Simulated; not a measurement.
# ZrIrAu3: from a guess to a relaxed structure

Aim: relax a trial structure of ZrIrAu3 and see where it ends.

Program: an electronic-structure code. Level of theory: DFT PBE, scalar-relativistic, plane waves, PAW. These are calculated values, not measurements.

## Step 1: The system as given

Symmetry: Pm-3m, No. 221, cubic system. Conventional cell: a = 4.471 Å, b = 4.471 Å, c = 4.471 Å, α = 90.00°, β = 90.00°, γ = 90.00°. Around Zr (site symmetry m-3m) lie 6 Au at 2.24 Å. Around Ir (site symmetry m-3m) lie 12 Au at 3.16 Å. Au (site symmetry 4/mmm) is surrounded by 2 Zr at 2.24 Å.

As a file:

```cif
data_structure
_symmetry_space_group_name_H-M 'Pm-3m'
_symmetry_Int_Tables_number 221
_cell_length_a 4.4712
_cell_length_b 4.4712
_cell_length_c 4.4712
_cell_angle_alpha 90.000
_cell_angle_beta 90.000
_cell_angle_gamma 90.000
_cell_volume 89.39
loop_
_atom_site_label
_atom_site_type_symbol
_atom_site_symmetry_multiplicity
_atom_site_Wyckoff_symbol
_atom_site_fract_x
_atom_site_fract_y
_atom_site_fract_z
_atom_site_occupancy
Zr1 Zr 1 b 0.50000 0.50000 0.50000 1
Ir1 Ir 1 a 0.00000 0.00000 0.00000 1
Au1 Au 3 c 0.00000 0.50000 0.50000 1
```

Recipe of the guess: species swapped into a database cell of TbBRh3 (Pm-3m, No. 221), with Ir on the Tb sites, Zr on the B sites and Au on the Rh sites. Its size is a rough estimate.

## Step 2: Probe: one point on a coarse mesh

Input file input.yaml:

```yaml
crystal:
  lattice:
    - [4.47124898, 0.0, 0.0]
    - [0.0, 4.47124898, 0.0]
    - [0.0, 0.0, 4.47124898]
  atoms:
    - { symbol: Zr, position: [0.5, 0.5, 0.5] }
    - { symbol: Ir, position: [0.0, 0.0, 0.0] }
    - { symbol: Au, position: [0.0, 0.5, 0.5] }
    - { symbol: Au, position: [0.5, 0.0, 0.5] }
    - { symbol: Au, position: [0.5, 0.5, 0.0] }
basis:
  ecutwfc: 420
kpoints:
  mp_grid: { grid: [4, 4, 4] }
hamiltonian:
  xc: pbe
scf:
  occupations: { method: gaussian, width: 0.1 }
  lower_state_search: "off"
output:
  forces: true
  stress: true
  eigenvalues: true
```

Run with:

```bash
> dft run input.yaml --threads 1 --pin off --max-ram 2048MiB --backend cpu --events-out ev --progress --plain --runs-dir out
```

Output (excerpt; [...] marks lines left out):

```text
Warning: RAYON_NUM_THREADS=1 ignored (pool sized by the plan → 1); use --threads N
[...]
Pseudopotentials: kind: paw
Pseudopotential: Zr, paw, valence charge 12, recommended cutoff 420 eV (normal), Zr.paw
Pseudopotential: Ir, paw, valence charge 17, recommended cutoff 420 eV (normal), Ir.paw
Pseudopotential: Au, paw, valence charge 19, recommended cutoff 420 eV (normal), Au.paw
Functional definition: PBE
[...]
Crystal: 5 atoms, lattice volume = 89.390 Å³
Basis set: ecut = 420 eV, 1743 PW (Γ), exchange–correlation on 60×60×60 points (8 copies of the dense FFT grid, shifted against one another)
Bands: 52, of which v1, the nominal top of the filled ones, is band 43 counted from 1 (42 counted from 0)
Symmetry: 48 space group operations
Space group: Pm-3m (ITA 221), of the structure as read, at distance tolerance 4.5e-5 Å
k-points: 10 of 64
[...]
SCF iter   1: F=—  HF=-55554.231895 eV  |F-HF|=—  |Δ(HF+E_count)|=         —  Δρ=9.68e-3  dr2=3.20e-2  ethr=1.77e-3  ⟨swp⟩=5.8  Hψ=1827  notcnv=0  defer=2
[...]
SCF iter   6: F=-55554.232094 eV  HF=-55554.232094 eV  |F-HF|=2.98e-10  |Δ(HF+E_count)|=   2.49e-7  Δρ=7.41e-6  dr2=5.01e-8  ethr=1.16e-10  ⟨swp⟩=8.0  Hψ=2085  notcnv=0
[...]
SCF converged after 6 iterations
Free energy (F): -55554.232094 eV
[...]
E sigma→0 (E₀):  -55554.215248 eV
Entropy (-TS):   -0.033692 eV (-6.738 meV/atom)
Fermi energy:    19.631671 eV
[...]
--- Forces (eV/Å), atoms counted from 1 ---
  atom   1  Zr     0.00000000    -0.00000000     0.00000000
  atom   2  Ir    -0.00000000    -0.00000000    -0.00000000
  atom   3  Au     0.00000000    -0.00000000     0.00000000
  atom   4  Au     0.00000000    -0.00000000    -0.00000000
  atom   5  Au     0.00000000     0.00000000     0.00000000
[...]
--- Stress (GPa, compression-positive) ---
       57.194594      -0.000000       0.000000
       -0.000000      57.194594       0.000000
       -0.000000       0.000000      57.194594
  P = ⅓ Tr σ = 57.1946 GPa (571.946 kbar)
--- Band table (eV; the first three rows and the last of 10) ---
[...]
```

Wall time 2.4 s (1 thread of Arm Neoverse V2, shared host); peak memory 0.37 GiB.

Read-out: pressure 57.2 GPa, largest force 0.00 eV/Å, gap on this mesh none (metal). A cheap, loose relaxation comes first.

## Step 3: Rough relaxation on the coarse mesh

input.yaml: that of step 2 with these lines changed.

```diff
@@ -24 +24,6 @@
   eigenvalues: true
+relax:
+  adjacent_minimum: "off"
+  f_tol: 0.04
+  max_steps: 70
+  cell: { stress_tol: 0.4 }
```

Run with:

```bash
> dft run input.yaml --threads 1 --pin off --max-ram 2048MiB --backend cpu --events-out ev --progress --plain --runs-dir out
```

Output:

```text
Warning: RAYON_NUM_THREADS=1 ignored (pool sized by the plan → 1); use --threads N
Engine: dft, aarch64-unknown-linux-gnu
[... 5 set-up lines as earlier in the session ...]
  parameter kappa = 0.804
  parameter beta = 0.06672455060314922
  exchange = pbe_x(kappa = kappa, mu = beta*pi^2/3)
  correlation = pbe_c(beta = beta)
Crystal: 5 atoms, lattice volume = 89.390 Å³
Basis set: ecut = 420 eV, 1743 PW (Γ), exchange–correlation on 60×60×60 points (8 copies of the dense FFT grid, shifted against one another)
Bands: 52, of which v1, the nominal top of the filled ones, is band 43 counted from 1 (42 counted from 0)
[... 2 set-up lines as earlier in the session ...]
k-points: 10 of 64
Non-local potential: Zr, projectors of the file, l = 0: 3, l = 1: 2, l = 2: 2, l = 3: 2
Non-local potential: Ir, projectors of the file, l = 0: 3, l = 1: 2, l = 2: 2, l = 3: 1
Non-local potential: Au, projectors of the file, l = 0: 3, l = 1: 2, l = 2: 2, l = 3: 1
PAW form: soft (Blöchl's): semilocal exchange-correlation on the pseudo side does not see the compensation charge
PAW one-centre angular grid: Zr, 590 points (default); XC on 64 Gauss nodes
PAW one-centre angular grid: Ir, 590 points (default); XC on 64 Gauss nodes
PAW one-centre angular grid: Au, 590 points (default); XC on 64 Gauss nodes
Initial density: superposition of atomic densities (neutral atoms: chi_scale 0, normalization atom), corrected by the library's trained network
Initial wavefunctions: pseudopotential atomic-orbital guess
Functional: x = pbe(κ = 0.804, μ = 0.2195149727645171), c = pbe(β = 0.06672455060314922)
SCF iter   1: F=—  HF=-55554.231895 eV  |F-HF|=—  |Δ(HF+E_count)|=         —  Δρ=9.68e-3  dr2=3.20e-2  ethr=1.77e-3  ⟨swp⟩=5.8  Hψ=1827  notcnv=0  defer=2
preconditioner: auto → Kerker (q_TF=auto, 2.711 Å⁻¹)  [metal: Δε(μ)=0.032 eV  Ē_g=8.033 eV  σ=0.100 eV  W_gap=0.18  n_scr=26 (ndim 8)  ℏωp=26.6 eV  f_vac=0.000  D(μ)=6.66/eV (n_scr^D=80)]
SCF iter   2: F=—  HF=-55554.234812 eV  |F-HF|=—  |Δ(HF+E_count)|=   2.92e-3  Δρ=5.33e-3  dr2=9.77e-3  ethr=3.72e-5  ⟨swp⟩=2.0  Hψ=656  notcnv=0  defer=2
SCF iter   3: F=—  HF=-55554.232324 eV  |F-HF|=—  |Δ(HF+E_count)|=   2.49e-3  Δρ=4.86e-4  dr2=1.28e-4  ethr=1.14e-5  ⟨swp⟩=2.1  Hψ=669  notcnv=0  defer=2
SCF iter   4: F=—  HF=-55554.232356 eV  |F-HF|=—  |Δ(HF+E_count)|=   3.15e-5  Δρ=1.49e-4  dr2=1.36e-5  ethr=1.49e-7  ⟨swp⟩=2.0  Hψ=745  notcnv=0  defer=2
SCF iter   5: F=—  HF=-55554.232094 eV  |F-HF|=—  |Δ(HF+E_count)|=   2.62e-4  Δρ=2.80e-5  dr2=7.67e-7  ethr=1.58e-8  ⟨swp⟩=2.0  Hψ=768  notcnv=0  defer=2
SCF iter   6: F=-55554.232094 eV  HF=-55554.232094 eV  |F-HF|=2.98e-10  |Δ(HF+E_count)|=   2.49e-7  Δρ=7.41e-6  dr2=5.01e-8  ethr=1.16e-10  ⟨swp⟩=8.0  Hψ=2085  notcnv=0
SCF 1 converged in 6 iterations: F = -55554.232094 eV  dr2 = 5.01e-8
relax step   1: F+E_penalty+E_count = -55554.23209398 eV  Δ(F+E_penalty+E_count) = +0.000e0 eV  max|allowed force component| = 5.522e-29 eV/Å  Δτ_max = 0.0000 Å  P = +57.195 GPa  Ω = 89.390 Å³  (6 SCF iters, dr2 threshold 1.00e-7 eV, accepted)
Crystal: 5 atoms, lattice volume = 103.110 Å³
Basis set: ecut = 420 eV, 2007 PW (Γ), exchange–correlation on 60×60×60 points (8 copies of the dense FFT grid, shifted against one another)
Initial density: handed on by an earlier stage of this run
Initial wavefunctions: those handed on with the density
iter 1 solved again at ethr=2.05e-3 eV; its pass at ethr=3.10e-3 eV (dr2=1.76e0 eV) is discarded
SCF iter   1: F=—  HF=-55557.902881 eV  |F-HF|=—  |Δ(HF+E_count)|=         —  Δρ=2.79e-2  dr2=1.77e0  ethr=2.05e-3  ⟨swp⟩=1.0  Hψ=2583  notcnv=0
preconditioner: auto → Kerker (q_TF=auto, 2.647 Å⁻¹)  [metal: Δε(μ)=0.063 eV  Ē_g=7.298 eV  σ=0.100 eV  W_gap=0.34  n_scr=26 (ndim 8)  ℏωp=24.8 eV  f_vac=0.000  D(μ)=7.03/eV (n_scr^D=80)]
SCF iter   2: F=—  HF=-55557.654193 eV  |F-HF|=—  |Δ(HF+E_count)|=   2.49e-1  Δρ=1.42e-2  dr2=4.44e-1  ethr=2.05e-3  ⟨swp⟩=2.0  Hψ=596  notcnv=0
SCF iter   3: F=—  HF=-55557.563700 eV  |F-HF|=—  |Δ(HF+E_count)|=   9.05e-2  Δρ=4.31e-3  dr2=4.46e-2  ethr=5.17e-4  ⟨swp⟩=2.0  Hψ=820  notcnv=0  defer=2
SCF iter   4: F=—  HF=-55557.561359 eV  |F-HF|=—  |Δ(HF+E_count)|=   2.34e-3  Δρ=1.58e-3  dr2=6.13e-3  ethr=5.19e-5  ⟨swp⟩=1.0  Hψ=590  notcnv=0  defer=2
SCF iter   5: F=—  HF=-55557.560801 eV  |F-HF|=—  |Δ(HF+E_count)|=   5.57e-4  Δρ=5.95e-4  dr2=8.92e-4  ethr=7.13e-6  ⟨swp⟩=1.1  Hψ=501  notcnv=0  defer=2
SCF iter   6: F=—  HF=-55557.560709 eV  |F-HF|=—  |Δ(HF+E_count)|=   9.21e-5  Δρ=7.36e-5  dr2=6.37e-6  ethr=1.04e-6  ⟨swp⟩=1.5  Hψ=514  notcnv=0  defer=2
SCF iter   7: F=—  HF=-55557.560551 eV  |F-HF|=—  |Δ(HF+E_count)|=   1.58e-4  Δρ=3.18e-5  dr2=2.28e-6  ethr=7.40e-9  ⟨swp⟩=2.0  Hψ=800  notcnv=0  defer=2
SCF iter   8: F=-55557.560552 eV  HF=-55557.560552 eV  |F-HF|=8.38e-9  |Δ(HF+E_count)|=   5.41e-8  Δρ=6.03e-6  dr2=4.83e-8  ethr=5.81e-10  ⟨swp⟩=6.4  Hψ=1814  notcnv=0
SCF 2 converged in 8 iterations: F = -55557.560552 eV  dr2 = 4.83e-8
relax step   2: F+E_penalty+E_count = -55557.56055155 eV  Δ(F+E_penalty+E_count) = -3.328e0 eV  max|allowed force component| = 2.382e-29 eV/Å  Δτ_max = 0.0000 Å  P = +24.638 GPa  Ω = 103.110 Å³  energy of the carried Pulay correction = -7.908e-3 eV  (8 SCF iters, dr2 threshold 5.00e-7 eV, accepted)
Crystal: 5 atoms, lattice volume = 116.606 Å³
Basis set: ecut = 420 eV, 2301 PW (Γ), exchange–correlation on 60×60×60 points (8 copies of the dense FFT grid, shifted against one another)
iter 1 solved again at ethr=1.64e-3 eV; its pass at ethr=3.10e-3 eV (dr2=1.41e0 eV) is discarded
SCF iter   1: F=—  HF=-55559.117354 eV  |F-HF|=—  |Δ(HF+E_count)|=         —  Δρ=2.32e-2  dr2=1.44e0  ethr=1.64e-3  ⟨swp⟩=1.0  Hψ=2171  notcnv=0
preconditioner: auto → Kerker (q_TF=auto, 2.593 Å⁻¹)  [metal: Δε(μ)=0.070 eV  Ē_g=6.547 eV  σ=0.100 eV  W_gap=0.38  n_scr=32 (ndim 8)  ℏωp=23.3 eV  f_vac=0.004  D(μ)=7.38/eV (n_scr^D=80)]
SCF iter   2: F=—  HF=-55558.927207 eV  |F-HF|=—  |Δ(HF+E_count)|=   1.90e-1  Δρ=1.15e-2  dr2=3.50e-1  ethr=1.64e-3  ⟨swp⟩=2.0  Hψ=581  notcnv=0
SCF iter   3: F=—  HF=-55558.863299 eV  |F-HF|=—  |Δ(HF+E_count)|=   6.39e-2  Δρ=4.38e-3  dr2=5.85e-2  ethr=4.07e-4  ⟨swp⟩=2.0  Hψ=805  notcnv=0  defer=4
SCF iter   4: F=—  HF=-55558.862584 eV  |F-HF|=—  |Δ(HF+E_count)|=   7.15e-4  Δρ=2.91e-3  dr2=2.73e-2  ethr=6.81e-5  ⟨swp⟩=1.1  Hψ=583  notcnv=0  defer=4
SCF iter   5: F=—  HF=-55558.861617 eV  |F-HF|=—  |Δ(HF+E_count)|=   9.68e-4  Δρ=1.90e-3  dr2=1.23e-2  ethr=3.18e-5  ⟨swp⟩=1.0  Hψ=501  notcnv=0  defer=4
SCF iter   6: F=—  HF=-55558.860873 eV  |F-HF|=—  |Δ(HF+E_count)|=   7.43e-4  Δρ=6.74e-4  dr2=1.55e-3  ethr=1.43e-5  ⟨swp⟩=1.1  Hψ=504  notcnv=0  defer=4
SCF iter   7: F=—  HF=-55558.860776 eV  |F-HF|=—  |Δ(HF+E_count)|=   9.73e-5  Δρ=4.37e-5  dr2=5.70e-6  ethr=1.80e-6  ⟨swp⟩=1.1  Hψ=504  notcnv=0  defer=4
SCF iter   8: F=—  HF=-55558.861208 eV  |F-HF|=—  |Δ(HF+E_count)|=   4.32e-4  Δρ=1.41e-5  dr2=3.45e-7  ethr=5.81e-10  ⟨swp⟩=6.8  Hψ=2291  notcnv=0
SCF iter   9: F=-55558.861208 eV  HF=-55558.861208 eV  |F-HF|=1.02e-7  |Δ(HF+E_count)|=   6.37e-8  Δρ=6.80e-6  dr2=1.25e-7  ethr=4.01e-10  ⟨swp⟩=2.1  Hψ=1672  notcnv=0
SCF 3 converged in 9 iterations: F = -55558.861208 eV  dr2 = 1.25e-7
relax step   3: F+E_penalty+E_count = -55558.86120811 eV  Δ(F+E_penalty+E_count) = -1.301e0 eV  max|allowed force component| = 3.224e-29 eV/Å  Δτ_max = 0.0000 Å  P = +8.037 GPa  Ω = 116.606 Å³  energy of the carried Pulay correction = -1.467e-2 eV  (9 SCF iters, dr2 threshold 5.00e-7 eV, accepted)
[... 12 lines left out ...]
relax step   4: F+E_penalty+E_count = -55559.09270514 eV  Δ(F+E_penalty+E_count) = -2.315e-1 eV  max|allowed force component| = 2.272e-29 eV/Å  Δτ_max = 0.0000 Å  P = +1.816 GPa  Ω = 124.482 Å³  energy of the carried Pulay correction = -1.823e-2 eV  (7 SCF iters, dr2 threshold 5.00e-7 eV, accepted)
[... 11 lines left out ...]
relax step   5: F+E_penalty+E_count = -55559.10659312 eV  Δ(F+E_penalty+E_count) = -1.389e-2 eV  max|allowed force component| = 2.167e-29 eV/Å  Δτ_max = 0.0000 Å  P = -0.170 GPa  Ω = 127.490 Å³  energy of the carried Pulay correction = -1.952e-2 eV  (6 SCF iters, dr2 threshold 5.00e-7 eV, accepted)
[... 13 lines left out ...]
relax step   6: F+E_penalty+E_count = -55559.19721970 eV  Δ(F+E_penalty+E_count) = -9.063e-2 eV  max|allowed force component| = 1.262e-29 eV/Å  Δτ_max = 0.0000 Å  P = +1.232 GPa  Ω = 127.490 Å³  stress off target by 1.23e0 GPa  SCF on the basis re-selected at this cell (its energy is not comparable with the rows above)  (8 SCF iters)
[... 13 lines left out ...]
relax step   7: F+E_penalty+E_count = -55559.20594190 eV  Δ(F+E_penalty+E_count) = -8.722e-3 eV  max|allowed force component| = 1.778e-29 eV/Å  Δτ_max = 0.0000 Å  P = +0.289 GPa  Ω = 129.466 Å³  energy of the carried Pulay correction = -5.647e-4 eV  (7 SCF iters, dr2 threshold 5.00e-7 eV, accepted)
iter 1 solved again at ethr=4.94e-7 eV; its pass at ethr=3.10e-3 eV (dr2=4.24e-4 eV) is discarded
SCF iter   1: F=—  HF=-55559.206018 eV  |F-HF|=—  |Δ(HF+E_count)|=         —  Δρ=1.61e-4  dr2=9.12e-7  ethr=4.94e-7  ⟨swp⟩=3.0  Hψ=2941  notcnv=0
preconditioner: auto → Kerker (q_TF=auto, 2.548 Å⁻¹)  [metal: Δε(μ)=0.050 eV  Ē_g=5.677 eV  σ=0.100 eV  W_gap=0.27  n_scr=32 (ndim 8)  ℏωp=22.1 eV  f_vac=0.010  D(μ)=11.52/eV (n_scr^D=146)]
SCF iter   2: F=—  HF=-55559.206328 eV  |F-HF|=—  |Δ(HF+E_count)|=   3.10e-4  Δρ=8.17e-5  dr2=2.33e-7  ethr=1.06e-9  ⟨swp⟩=2.0  Hψ=872  notcnv=0
SCF iter   3: F=—  HF=-55559.206429 eV  |F-HF|=—  |Δ(HF+E_count)|=   1.02e-4  Δρ=2.56e-6  dr2=4.83e-9  ethr=2.72e-10  ⟨swp⟩=2.4  Hψ=778  notcnv=0
iter 4 did not close the SCF: its close was put off for the readings that it lacked (scf_convergence_deferred on its scf_iter line)
SCF iter   4: F=-55559.206429 eV  HF=-55559.206429 eV  |F-HF|=3.49e-10  |Δ(HF+E_count)|=   5.67e-8  Δρ=8.80e-7  dr2=1.65e-9  ethr=5.61e-12  ⟨swp⟩=1.6  Hψ=657  notcnv=0
iter 5 did not close the SCF: its close was put off for the readings that it lacked (scf_convergence_deferred on its scf_iter line)
SCF iter   5: F=-55559.206429 eV  HF=-55559.206429 eV  |F-HF|=5.09e-11  |Δ(HF+E_count)|=  4.44e-10  Δρ=2.78e-7  dr2=1.90e-10  ethr=1.92e-12  ⟨swp⟩=2.0  Hψ=575  notcnv=0
SCF iter   6: F=-55559.206429 eV  HF=-55559.206429 eV  |F-HF|=1.46e-11  |Δ(HF+E_count)|=  4.37e-11  Δρ=6.88e-8  dr2=1.20e-11  ethr=1.00e-12  ⟨swp⟩=2.0  Hψ=1365  notcnv=0
SCF 8 converged in 6 iterations: F = -55559.206429 eV  dr2 = 1.20e-11
relax step   8: F+E_penalty+E_count = -55559.20642925 eV  Δ(F+E_penalty+E_count) = -4.873e-4 eV  max|allowed force component| = 2.409e-29 eV/Å  Δτ_max = 0.0000 Å  P = +0.282 GPa  Ω = 129.466 Å³  stress off target by 2.82e-1 GPa  SCF on the basis re-selected at this cell (its energy is not comparable with the rows above)  (6 SCF iters)
basis re-selected at this cell: Δ(F+E_penalty+E_count) = -4.873e-4 eV, ΔP = -0.007 GPa vs the last step (what re-selecting the basis moved, of the pressure what is left beyond the Pulay correction that the steps carried, after the strain that the cell walked since its last selection, with what the two solves' SCF thresholds leave and, on support functions, any second-order correction that the steps lacked; it is no measure of the basis error at this ecutwfc). This SCF's stress stands 2.82e-1 GPa from its target on what of the cell is left free (relax.cell.stress_tol is 4.00e-1 GPa) and its largest allowed force component is 2.41e-29 eV/Å (relax.f_tol is 4.00e-2 eV/Å): within both
SCF converged after 6 iterations
Free energy (F): -55559.206429 eV
Harris-Foulkes:  -55559.206429 eV  (|F-HF|=1.46e-11)
Internal energy: -55559.148818 eV  (E = F + TS)
E sigma→0 (E₀):  -55559.177624 eV
Entropy (-TS):   -0.057611 eV (-11.522 meV/atom)
Fermi energy:    11.656564 eV
--- Per-component energies (eV) ---
  E_band       = -1540.456084
  E_kinetic    = 2773.493514
  E_local      = -10267.744787  (includes V_loc(G=0)·N_el)
  E_nonlocal   = 373.063768
  E_hartree    = 4144.706695
  E_xc         = -1107.701766
  E_vxc        = -1307.929006  (∫ρ·V_xc dr)
  E_paw        = -41298.377007  (= ΣΔE_a)
  E_vpaw       = -1400.757090  (= ΣTr[D̂ρ^β])
  E_aug_tail   = 0.004268  (compensation charges beyond the density's cutoff)
  E_ewald      = -10176.593504
  E_smearing   = -0.057611  (= −TS)
  E_closure    = -0.000000  (closes the sum)
  Σ components = -55559.206429   (vs F -55559.206429, Δ=0.00e0)
--- Forces (eV/Å), atoms counted from 1 ---
  atom   1  Zr     0.00000000    -0.00000000    -0.00000000
  atom   2  Ir    -0.00000000    -0.00000000    -0.00000000
  atom   3  Au    -0.00000000     0.00000000    -0.00000000
  atom   4  Au     0.00000000    -0.00000000     0.00000000
  atom   5  Au     0.00000000     0.00000000     0.00000000
  max |Σ_I F_I| component: 4.79e-29 eV/Å
--- Stress (GPa, compression-positive) ---
        0.281769       0.000000       0.000000
        0.000000       0.281769       0.000000
        0.000000       0.000000       0.281769
  P = ⅓ Tr σ = 0.2818 GPa (2.818 kbar)
--- Band table (eV; the first three rows and the last of 10) ---
  k-point 0: bands = ["-93.9131", "-93.9128", "-93.9128", "-78.8537", "-45.7642", "-45.7642", "-45.7642", "-45.1430", "-45.1430", "-45.1430", "-45.1420", "-45.1420", "-45.1420", "-37.8899", "-35.7687", "-35.7687", "-35.7687", "-16.0107", "-16.0107", "-16.0107", "4.8981", "5.4073", "5.4073", "5.9239", "5.9239", "5.9239", "6.6977", "7.5412", "7.5412", "8.1042", "8.1042", "8.1042", "8.1239", "8.1239", "8.1239", "8.7281", "10.3091", "10.3091", "11.4115", "11.4115", "11.4115", "11.9078", "11.9078", "12.8962", "12.8962", "12.8962", "13.8151", "14.7103", "14.7103", "14.7103", "18.1637", "18.1637"]
  k-point 1: bands = ["-93.9130", "-93.9128", "-93.9128", "-78.8537", "-45.7661", "-45.7642", "-45.7642", "-45.1431", "-45.1429", "-45.1429", "-45.1422", "-45.1422", "-45.1420", "-37.8832", "-35.7687", "-35.7687", "-35.7687", "-16.0628", "-16.0121", "-16.0121", "5.1338", "5.4199", "5.9517", "6.0647", "6.1958", "6.1958", "6.9097", "7.5865", "7.7163", "7.8177", "7.8177", "8.0658", "8.1241", "8.1341", "8.1341", "8.6125", "9.5268", "10.4164", "11.1009", "11.1009", "11.3690", "11.4017", "11.5509", "12.3745", "13.2097", "13.2097", "14.4845", "14.6821", "14.6883", "14.6883", "17.7637", "17.8428"]
  k-point 2: bands = ["-93.9130", "-93.9129", "-93.9128", "-78.8537", "-45.7680", "-45.7642", "-45.7642", "-45.1431", "-45.1426", "-45.1426", "-45.1425", "-45.1425", "-45.1420", "-37.8764", "-35.7687", "-35.7687", "-35.7687", "-16.1144", "-16.0135", "-16.0135", "5.2738", "5.4323", "5.9805", "6.6691", "6.6691", "7.2825", "7.3078", "7.3078", "7.4064", "7.6948", "7.9939", "8.0262", "8.1067", "8.1242", "8.1652", "8.1652", "8.3978", "10.6629", "10.8997", "10.8997", "11.0594", "11.2433", "11.3923", "11.9250", "13.1430", "13.1430", "13.4569", "14.6549", "15.3226", "15.3226", "16.9837", "16.9837"]
  k-point 9: bands = ["-93.9129", "-93.9129", "-93.9129", "-78.8537", "-45.7878", "-45.7581", "-45.7581", "-45.1463", "-45.1463", "-45.1463", "-45.1388", "-45.1388", "-45.1388", "-37.8496", "-35.7687", "-35.7687", "-35.7687", "-16.1200", "-16.1200", "-16.1200", "6.7000", "6.7000", "6.7000", "7.2390", "7.3550", "7.3550", "7.3550", "7.3664", "7.3664", "7.3664", "8.3281", "8.3281", "8.4774", "8.4774", "8.4774", "9.8811", "9.8811", "9.8811", "10.3559", "10.3559", "10.3559", "10.8258", "11.4127", "11.4127", "11.5542", "11.5542", "12.2353", "12.2353", "12.2353", "12.5507", "14.9071", "14.9071"]
--- Relaxed structure (6 steps of the walk, 6 accepted, 2 SCFs on fresh bases) ---
  F+E_penalty+E_count = -55559.20642925 eV   max|allowed force component| = 2.409e-29 eV/Å   (the final SCF, on the basis selected at the relaxed cell)
  cell:  # Å, volume = 129.4660 Å³
    - [5.058851579666099, -5.641369795434278e-33, -1.7333369499485123e-33]
    - [5.657419211637505e-33, 5.058851579666099, -2.5679065925163143e-34]
    - [-4.814824860968089e-33, 2.5679065925163143e-34, 5.0588515796661]
  atoms:
    - { symbol: Zr, position: [0.5, 0.5, 0.5] }
    - { symbol: Ir, position: [2.428501119174827e-36, -2.249027594951569e-36, 6.169402376719271e-38] }
    - { symbol: Au, position: [-3.404388404157568e-36, 0.5, 0.5] }
    - { symbol: Au, position: [0.5, 5.047692869898375e-38, 0.5] }
    - { symbol: Au, position: [0.5, 0.5, 1.7386497615083073e-37] }
```

Run time: 28 s. Hardware: 1 thread of Arm Neoverse V2, shared host; peak memory 0.42 GiB.

Step by step:

| step | energy from step 1 (eV/cell) | largest force component (eV/Å) | pressure (GPa) | volume (Å³) |
| --- | --- | --- | --- | --- |
| 1 | 0.0000 | 0.0000 | 57.19 | 89.39 |
| 2 | -3.3285 | 0.0000 | 24.64 | 103.11 |
| 3 | -4.6291 | 0.0000 | 8.04 | 116.61 |
| 4 | -4.8606 | 0.0000 | 1.82 | 124.48 |
| 5 | -4.8745 | 0.0000 | -0.17 | 127.49 |
| 6 | -4.9651 | 0.0000 | 1.23 | 127.49 |
| 7 | -4.9738 | 0.0000 | 0.29 | 129.47 |
| 8 | -4.9743 | 0.0000 | 0.28 | 129.47 |

Step 1 is the start. Steps 6, 8 each repeat the geometry before them on a plane-wave basis chosen anew, so the energy can jump there without any move.

|  | before | after | change |
| --- | --- | --- | --- |
| a (Å) | 4.471 | 5.059 | +13.1 % |
| b (Å) | 4.471 | 5.059 | +13.1 % |
| c (Å) | 4.471 | 5.059 | +13.1 % |
| volume (Å³/atom) | 17.88 | 25.89 | +44.8 % |
| shortest distance (Å) | 2.236 | 2.529 | +13.1 % |
| space group (0.01 Å) | Pm-3m | Pm-3m | same |

Forces and stress were held to the start's 48 operations: a distortion of lower symmetry was not tested.

(Continued in part 2 of 2.)
